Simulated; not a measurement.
# TiS2Br2 (element-swapped structure): how the settings move a single-point run

Aim: see which settings change the result for TiS2Br2 (element-swapped structure), by how much, and at what cost.

Method: reference: DFT r2SCAN, plane waves, PAW, scalar-relativistic, no spin polarisation.

## Step 1: The starting structure

It takes space group Cmmm (No. 65, orthorhombic). The conventional cell has a = 8.904 Å, b = 8.904 Å, c = 4.301 Å, α = 90.00°, β = 90.00°, γ = 90.00°. Ti (site symmetry mmm) has 2 S at 2.23 Å and 4 Br at 2.99 Å as nearest neighbours. S (site symmetry 2mm) is surrounded by 1 Ti at 2.23 Å. Br (site symmetry m2m) has 2 Ti at 2.99 Å as nearest neighbours.

Coordinates:

```xyz
5
Lattice="4.4521 4.4521 0.0000 4.4521 -4.4521 0.0000 0.0000 0.0000 -4.3011" Properties=species:S:1:pos:R:3 pbc="T T T"
Ti    0.0000    0.0000    0.0000
S     4.4521   -2.2260    0.0000
S     4.4521    2.2260    0.0000
Br    2.0747    0.0000   -2.1505
Br    6.8295    0.0000   -2.1505
```

## Step 2: Baseline

The input, input.yaml:

```yaml
crystal:
  lattice:
    - [4.45207915, 4.45207915, 0.0]
    - [4.45207915, -4.45207915, 0.0]
    - [0.0, 0.0, -4.30107275]
  atoms:
    - { symbol: Ti, position: [0.0, 0.0, 0.0] }
    - { symbol: S, position: [0.25, 0.75, 0.0] }
    - { symbol: S, position: [0.75, 0.25, 0.0] }
    - { symbol: Br, position: [0.233, 0.233, 0.5] }
    - { symbol: Br, position: [0.767, 0.767, 0.5] }
  symmetry: { tolerance: 0.0003 }
kpoints:
  mp_grid: { grid: [3, 3, 4], shift: [0, 0, 0] }
magnetization:
  spin_polarized: false
scf:
  occupations: { method: fermi_dirac }
hamiltonian:
  pseudopotentials: { kind: paw }
  xc: r2scan
basis:
  ecutwfc: 500
output:
  forces: true
  stress: true
  eigenvalues: true
```

Launch:

```sh
$ dft run input.yaml --threads 1 --pin off --max-ram 2560MiB --backend cpu --events-out ev --progress --plain --runs-dir out
```

Output, shortened:

```text
Warning: RAYON_NUM_THREADS=1 ignored (pool sized by the plan → 1); use --threads N
[...]
Pseudopotentials: kind: paw
Pseudopotential: Ti, paw, valence charge 12, recommended cutoff 500 eV (meta_gga), Ti.paw
Pseudopotential: S, paw, valence charge 6, recommended cutoff 500 eV (meta_gga), S.paw
Pseudopotential: Br, paw, valence charge 7, recommended cutoff 500 eV (meta_gga), Br.paw
Functional definition: r2SCAN
[...]
Crystal: 5 atoms, lattice volume = 170.503 Å³
Basis set: ecut = 500 eV, 4315 PW (Γ), exchange–correlation on 192×192×128 points (64 copies of the dense FFT grid, shifted against one another)
Bands: 24, of which v1, the nominal top of the filled ones, is band 19 counted from 1 (18 counted from 0)
Symmetry: 8 space group operations
Space group: Cmmm (ITA 65), of the structure as read, at distance tolerance 1.7e-3 Å
k-points: 12 of 36
[...]
SCF iter   1: F=—  HF=-9902.813421 eV  |F-HF|=—  |Δ(HF+E_count)|=         —  Δρ=1.39e-2  dr2=7.18e-1  dr2_τ=5.01e-2  ethr=1.77e-3  ⟨swp⟩=6.6  Hψ=1458  notcnv=0
[...]
SCF iter  10: F=-9902.735077 eV  HF=-9902.735077 eV  |F-HF|=1.41e-9  |Δ(HF+E_count)|=   7.73e-9  Δρ=1.53e-6  dr2=5.91e-9  dr2_τ=2.01e-10  ethr=2.63e-10  ⟨swp⟩=4.7  Hψ=1131  notcnv=0
[...]
SCF converged after 10 iterations
Free energy (F): -9902.735077 eV
[...]
E sigma→0 (E₀):  -9902.607816 eV
Entropy (-TS):   -0.254522 eV (-50.904 meV/atom)
Fermi energy:    0.880062 eV
[...]
--- Forces (eV/Å), atoms counted from 1 ---
  atom   1  Ti     0.00000000     0.00000000     0.00000000
  atom   2  S      0.00000000    -0.18873481     0.00000000
  atom   3  S      0.00000000     0.18873481     0.00000000
  atom   4  Br    -1.26939198     0.00000000     0.00000000
  atom   5  Br     1.26939198     0.00000000     0.00000000
[...]
--- Stress (GPa, compression-positive) ---
       -6.422721       0.000000       0.000000
        0.000000      -2.183572       0.000000
        0.000000       0.000000      -7.278993
  P = ⅓ Tr σ = -5.2951 GPa (-52.951 kbar)
--- Band table (eV; the first three rows and the last of 12) ---
  k-point 0: bands = ["-58.8360", "-34.1299", "-34.1113", "-33.6824", "-13.2701", "-13.0893", "-10.5722", "-10.1514", "-2.2875", "-1.6928", "-0.9730", "-0.9404", "-0.8975", "-0.8686", "-0.6669", "-0.0405", "0.8154", "1.0446", "1.1178", "1.1632", "2.1216", "2.9419", "3.3461", "3.5614"]
[...]
```

Wall time 24 s (1 thread of Arm Neoverse N1, shared host); peak memory 0.74 GiB.

## Step 3: Changing settings: mixing.algorithm anderson, mixing.beta 0.1, ecutrho_ratio 4

Edit input.yaml of step 2 so:

```diff
@@ -18,2 +18,3 @@
   occupations: { method: fermi_dirac }
+  mixing: { algorithm: anderson, beta: 0.1 }
 hamiltonian:
@@ -23,2 +24,3 @@
   ecutwfc: 500
+  ecutrho_ratio: 4
 output:
```

Launch:

```sh
$ dft run input.yaml --threads 1 --pin off --max-ram 2560MiB --backend cpu --events-out ev --progress --plain --runs-dir out
```

Output, shortened:

```text
Warning: RAYON_NUM_THREADS=1 ignored (pool sized by the plan → 1); use --threads N
[...]
[... 5 set-up lines as earlier in the session ...]
[...]
Crystal: 5 atoms, lattice volume = 170.503 Å³
Basis set: ecut = 500 eV, 4315 PW (Γ), exchange–correlation on 192×192×128 points (64 copies of the dense FFT grid, shifted against one another)
Bands: 24, of which v1, the nominal top of the filled ones, is band 19 counted from 1 (18 counted from 0)
[... 2 set-up lines as earlier in the session ...]
k-points: 12 of 36
[...]
SCF converged after 15 iterations
Stability not checked: this state was not tested for a lower state beside it, because the mixer in use, unlike msr1, does not test its closes by its own steps (another_mixer; see scf.mixing.algorithm and scf.lower_state_search)
Free energy (F): -9902.735077 eV
[...]
E sigma→0 (E₀):  -9902.607817 eV
Entropy (-TS):   -0.254520 eV (-50.904 meV/atom)
Fermi energy:    0.880113 eV
[...]
--- Forces (eV/Å), atoms counted from 1 ---
  atom   1  Ti    -0.00000000     0.00000000     0.00000000
  atom   2  S      0.00000000    -0.18872403     0.00000000
  atom   3  S      0.00000000     0.18872403     0.00000000
  atom   4  Br    -1.26937438     0.00000000     0.00000000
  atom   5  Br     1.26937438     0.00000000     0.00000000
[...]
--- Stress (GPa, compression-positive) ---
       -6.422699       0.000000       0.000000
        0.000000      -2.183689       0.000000
        0.000000       0.000000      -7.279083
  P = ⅓ Tr σ = -5.2952 GPa (-52.952 kbar)
--- Band table (eV; the first three rows and the last of 12) ---
[... band rows left out ...]
[...]
```

Wall time 30 s (1 thread of Arm Neoverse N1, shared host); peak memory 0.74 GiB.

Same state: the changed mixing leaves the energy within 0.5 meV/atom. Cost: 15 SCF cycles against 10.

## Step 4: Variant: chi_scale 0.3, ecutrho_ratio 4

Edit input.yaml of step 2 so:

```diff
@@ -18,2 +18,3 @@
   occupations: { method: fermi_dirac }
+  initial_density: { chi_scale: 0.3 }
 hamiltonian:
@@ -23,2 +24,3 @@
   ecutwfc: 500
+  ecutrho_ratio: 4
 output:
```

Launch:

```sh
$ dft run input.yaml --threads 1 --pin off --max-ram 2560MiB --backend cpu --events-out ev --progress --plain --runs-dir out
```

Output, shortened:

```text
Warning: RAYON_NUM_THREADS=1 ignored (pool sized by the plan → 1); use --threads N
[...]
[... 5 set-up lines as earlier in the session ...]
[...]
Crystal: 5 atoms, lattice volume = 170.503 Å³
Basis set: ecut = 500 eV, 4315 PW (Γ), exchange–correlation on 192×192×128 points (64 copies of the dense FFT grid, shifted against one another)
Bands: 24, of which v1, the nominal top of the filled ones, is band 19 counted from 1 (18 counted from 0)
[... 2 set-up lines as earlier in the session ...]
k-points: 12 of 36
[...]
SCF iter  15: F=-9902.735077 eV  HF=-9902.735077 eV  |F-HF|=1.44e-9  |Δ(HF+E_count)|=   7.77e-8  Δρ=1.40e-6  dr2=4.45e-9  dr2_τ=3.47e-10  ethr=2.63e-10  ⟨swp⟩=6.7  Hψ=1521  notcnv=0
[...]
SCF converged after 15 iterations
Free energy (F): -9902.735077 eV
[...]
E sigma→0 (E₀):  -9902.607817 eV
Entropy (-TS):   -0.254520 eV (-50.904 meV/atom)
Fermi energy:    0.880037 eV
[...]
--- Forces (eV/Å), atoms counted from 1 ---
  atom   1  Ti     0.00000000     0.00000000     0.00000000
  atom   2  S      0.00000000    -0.18874451     0.00000000
  atom   3  S      0.00000000     0.18874451     0.00000000
  atom   4  Br    -1.26938096     0.00000000     0.00000000
  atom   5  Br     1.26938096     0.00000000     0.00000000
[...]
--- Stress (GPa, compression-positive) ---
       -6.422729       0.000000       0.000000
        0.000000      -2.183517       0.000000
        0.000000       0.000000      -7.279032
  P = ⅓ Tr σ = -5.2951 GPa (-52.951 kbar)
--- Band table (eV; the first three rows and the last of 12) ---
[... band rows left out ...]
[...]
```

It took 33 s on 1 thread of Arm Neoverse N1, shared host; peak memory 0.72 GiB.

Same state: the changed start leaves the energy within 0.5 meV/atom. Cost: 15 SCF cycles against 10.

## Step 5: Changing settings: ecutwfc 14.7 Ry

Edit input.yaml of step 2 so:

```diff
@@ -22,3 +22,3 @@
 basis:
-  ecutwfc: 500
+  ecutwfc: "14.7 Ry"
 output:
@@ -27 +27,5 @@
   eigenvalues: true
+  write_density: true
+  write_potential: true
+  elf: true
+  volumetric_format: npy
```

Launch:

```sh
$ dft run input.yaml --threads 1 --pin off --max-ram 2560MiB --backend cpu --events-out ev --progress --plain --runs-dir out
```

Output:

```text
Warning: basis.ecutwfc = 200.00368890801178 eV is below the records' recommended 500 eV, and the density's cutoff is lower with it unless basis.ecutrho_ratio is high enough to keep the records' density cutoff: compare with a run at a higher cutoff
Warning: RAYON_NUM_THREADS=1 ignored (pool sized by the plan → 1); use --threads N
Engine: dft, aarch64-unknown-linux-gnu
[... 5 set-up lines as earlier in the session ...]
  parameter k0 = 0.174
  parameter k1 = 0.065
  parameter a1 = 4.9479
  exchange = r2scan_x(k0 = k0, k1 = k1, a1 = a1)
  correlation = r2scan_c
Crystal: 5 atoms, lattice volume = 170.503 Å³
Basis set: ecut = 200.00368890801178 eV, 1089 PW (Γ), exchange–correlation on 120×120×80 points (64 copies of the dense FFT grid, shifted against one another)
Bands: 24, of which v1, the nominal top of the filled ones, is band 19 counted from 1 (18 counted from 0)
[... 2 set-up lines as earlier in the session ...]
k-points: 12 of 36
Non-local potential: Ti, projectors of the file, l = 0: 3, l = 1: 2, l = 2: 3, l = 3: 1
Non-local potential: S, projectors of the file, l = 0: 2, l = 1: 2, l = 2: 2
Non-local potential: Br, projectors of the file, l = 0: 2, l = 1: 2, l = 2: 2
PAW form: soft (Blöchl's): semilocal exchange-correlation on the pseudo side does not see the compensation charge
PAW frozen core: Ti, regenerated for the run's functional (the file was generated under x = pbe(κ = 0.804, μ = 0.2195149727645171), c = pbe(β = 0.06672455060314922))
PAW frozen core: S, regenerated for the run's functional (the file was generated under x = pbe(κ = 0.804, μ = 0.2195149727645171), c = pbe(β = 0.06672455060314922))
PAW frozen core: Br, regenerated for the run's functional (the file was generated under x = pbe(κ = 0.804, μ = 0.2195149727645171), c = pbe(β = 0.06672455060314922))
PAW one-centre angular grid: Ti, 590 points (default); XC on 160 Gauss nodes
PAW one-centre angular grid: S, 302 points (default); XC on 160 Gauss nodes
PAW one-centre angular grid: Br, 302 points (default); XC on 160 Gauss nodes
Initial density: superposition of atomic densities (neutral atoms: chi_scale 0, normalization atom), corrected by the library's trained network
Initial wavefunctions: pseudopotential atomic-orbital guess
Functional: x = r2scan, c = r2scan; τ floored in thin density (d = 2e-4 eV/Å³)
SCF iter   1: F=—  HF=-9895.845768 eV  |F-HF|=—  |Δ(HF+E_count)|=         —  Δρ=4.38e-2  dr2=4.31e0  dr2_τ=3.21e-1  ethr=1.77e-3  ⟨swp⟩=6.4  Hψ=1415  notcnv=0
preconditioner: auto → LDOS  [metal: Δε(μ)=0.029 eV  Ē_g=7.127 eV  σ=0.100 eV  W_gap=0.07  n_scr=30 (ndim 8)  ℏωp=15.6 eV  f_vac=0.031  D(μ)=8.39/eV (n_scr^D=68)  β→1.0]
SCF iter   2: F=—  HF=-9900.134758 eV  |F-HF|=—  |Δ(HF+E_count)|=    4.29e0  Δρ=2.02e-1  dr2=1.42e2  dr2_τ=4.28e0  ethr=1.77e-3  ⟨swp⟩=3.1  Hψ=859  notcnv=0  recentre
SCF iter   3: F=—  HF=-9895.409577 eV  |F-HF|=—  |Δ(HF+E_count)|=    4.73e0  Δρ=3.29e-2  dr2=2.72e0  dr2_τ=3.57e-2  ethr=1.77e-3  ⟨swp⟩=3.2  Hψ=733  notcnv=0
SCF iter   4: F=—  HF=-9894.958894 eV  |F-HF|=—  |Δ(HF+E_count)|=   4.51e-1  Δρ=9.27e-3  dr2=2.31e-1  dr2_τ=7.02e-3  ethr=1.77e-3  ⟨swp⟩=2.3  Hψ=664  notcnv=0
SCF iter   5: F=—  HF=-9894.933887 eV  |F-HF|=—  |Δ(HF+E_count)|=   2.50e-2  Δρ=3.41e-3  dr2=3.21e-2  dr2_τ=1.17e-3  ethr=6.08e-4  ⟨swp⟩=2.1  Hψ=473  notcnv=0
SCF iter   6: F=—  HF=-9894.930537 eV  |F-HF|=—  |Δ(HF+E_count)|=   3.35e-3  Δρ=1.52e-3  dr2=8.10e-3  dr2_τ=1.19e-4  ethr=8.45e-5  ⟨swp⟩=1.0  Hψ=288  notcnv=0
SCF iter   7: F=—  HF=-9894.929925 eV  |F-HF|=—  |Δ(HF+E_count)|=   6.13e-4  Δρ=9.69e-4  dr2=3.02e-3  dr2_τ=6.23e-5  ethr=2.13e-5  ⟨swp⟩=1.0  Hψ=288  notcnv=0
SCF iter   8: F=—  HF=-9894.929632 eV  |F-HF|=—  |Δ(HF+E_count)|=   2.93e-4  Δρ=4.51e-4  dr2=7.40e-4  dr2_τ=1.33e-5  ethr=7.95e-6  ⟨swp⟩=1.0  Hψ=288  notcnv=0
SCF iter   9: F=—  HF=-9894.929560 eV  |F-HF|=—  |Δ(HF+E_count)|=   7.17e-5  Δρ=1.69e-4  dr2=8.74e-5  dr2_τ=1.96e-6  ethr=1.95e-6  ⟨swp⟩=1.0  Hψ=288  notcnv=0
SCF iter  10: F=—  HF=-9894.929548 eV  |F-HF|=—  |Δ(HF+E_count)|=   1.24e-5  Δρ=9.01e-6  dr2=1.24e-7  dr2_τ=1.16e-8  ethr=2.30e-7  ⟨swp⟩=2.0  Hψ=314  notcnv=0
SCF iter  11: F=-9894.929548 eV  HF=-9894.929548 eV  |F-HF|=1.19e-9  |Δ(HF+E_count)|=   1.78e-7  Δρ=3.00e-6  dr2=1.71e-8  dr2_τ=6.58e-10  ethr=2.63e-10  ⟨swp⟩=9.1  Hψ=2079  notcnv=0
SCF 1 converged in 11 iterations: F = -9894.929548 eV  dr2 = 1.71e-8
SCF converged after 11 iterations
Free energy (F): -9894.929548 eV
Harris-Foulkes:  -9894.929548 eV  (|F-HF|=1.19e-9)
Internal energy: -9894.673980 eV  (E = F + TS)
E sigma→0 (E₀):  -9894.801764 eV
Entropy (-TS):   -0.255568 eV (-51.114 meV/atom)
Fermi energy:    0.862612 eV
--- Per-component energies (eV) ---
  E_band       = -438.917455
  E_kinetic    = 738.252359
  E_local      = -2525.667466  (includes V_loc(G=0)·N_el)
  E_nonlocal   = 201.464620
  E_hartree    = 935.572596
  E_xc         = -767.738489
  E_vxc        = -538.691108  (∫ρ·V_xc dr)
  E_paw        = -6815.681899  (= ΣΔE_a)
  E_vpaw       = -215.805828  (= ΣTr[D̂ρ^β])
  E_aug_tail   = 0.002557  (compensation charges beyond the density's cutoff)
  E_vtau       = 30.379328  (kinetic-family band-sum trace: ∫τ·v_τ [+ j·A + Jᵃ·Aᵃ] dr)
  E_ewald      = -1660.088881
  E_core_change = -0.789378  (= ΣΔE_core)
  E_smearing   = -0.255568  (= −TS)
  E_closure    = 0.000000  (closes the sum)
  Σ components = -9894.929548   (vs F -9894.929548, Δ=0.00e0)
--- Forces (eV/Å), atoms counted from 1 ---
  atom   1  Ti    -0.00000000     0.00000000     0.00000000
  atom   2  S      0.00000000    -0.41800029     0.00000000
  atom   3  S      0.00000000     0.41800029     0.00000000
  atom   4  Br    -1.33530094     0.00000000     0.00000000
  atom   5  Br     1.33530094     0.00000000     0.00000000
  max |Σ_I F_I| component: 4.44e-16 eV/Å
--- Stress (GPa, compression-positive) ---
       -6.748557       0.000000       0.000000
        0.000000      -3.189258       0.000000
        0.000000       0.000000      -7.657445
  P = ⅓ Tr σ = -5.8651 GPa (-58.651 kbar)
--- Band table (eV; the first three rows and the last of 12) ---
  k-point 0: bands = ["-60.7037", "-35.3237", "-35.2637", "-34.8367", "-12.9222", "-12.7413", "-10.4886", "-10.0637", "-2.3236", "-1.7067", "-1.0175", "-0.9634", "-0.9241", "-0.8900", "-0.6846", "-0.0512", "0.8019", "1.0322", "1.0991", "1.1494", "2.1543", "2.9228", "3.3019", "3.5769"]
  k-point 1: bands = ["-60.7044", "-35.3212", "-35.3183", "-34.8334", "-12.8731", "-12.7167", "-10.5115", "-10.0272", "-2.0451", "-1.4294", "-1.3947", "-1.2651", "-1.0545", "-0.8657", "-0.7786", "-0.1203", "0.3675", "0.5290", "0.8524", "0.9208", "2.3327", "2.8594", "3.3477", "3.4442"]
  k-point 2: bands = ["-60.7048", "-35.3539", "-35.3177", "-34.8314", "-12.7774", "-12.7131", "-10.5304", "-9.9858", "-1.8147", "-1.5288", "-1.4408", "-1.3900", "-1.0132", "-0.9258", "-0.6169", "-0.5437", "0.0349", "0.2474", "0.4113", "0.7345", "2.3573", "2.9931", "3.3554", "3.3823"]
  k-point 11: bands = ["-60.7046", "-35.3469", "-35.3270", "-34.8587", "-12.7685", "-12.7404", "-10.4729", "-10.0615", "-2.1642", "-1.8525", "-1.8131", "-1.5578", "-1.1163", "-0.8710", "-0.1978", "-0.1169", "0.3236", "0.5154", "0.8598", "0.8602", "2.3562", "2.9939", "3.2650", "3.4523"]
```

Wall time 7.8 s (1 thread of Arm Neoverse N1, shared host); peak memory 0.39 GiB.

Changing the cutoff moves the energy by +1.56 eV/atom, and the pressure goes from -5.3 to -5.9 GPa and the largest force goes from 1.27 to 1.34 eV/Å. The lower cutoff gives the higher energy: the smaller basis describes the state less well. The log warns that the cutoff is under what these potentials recommend, so the shift is basis error. The variant is not converged in its settings.

(Continued in part 2 of 2.)
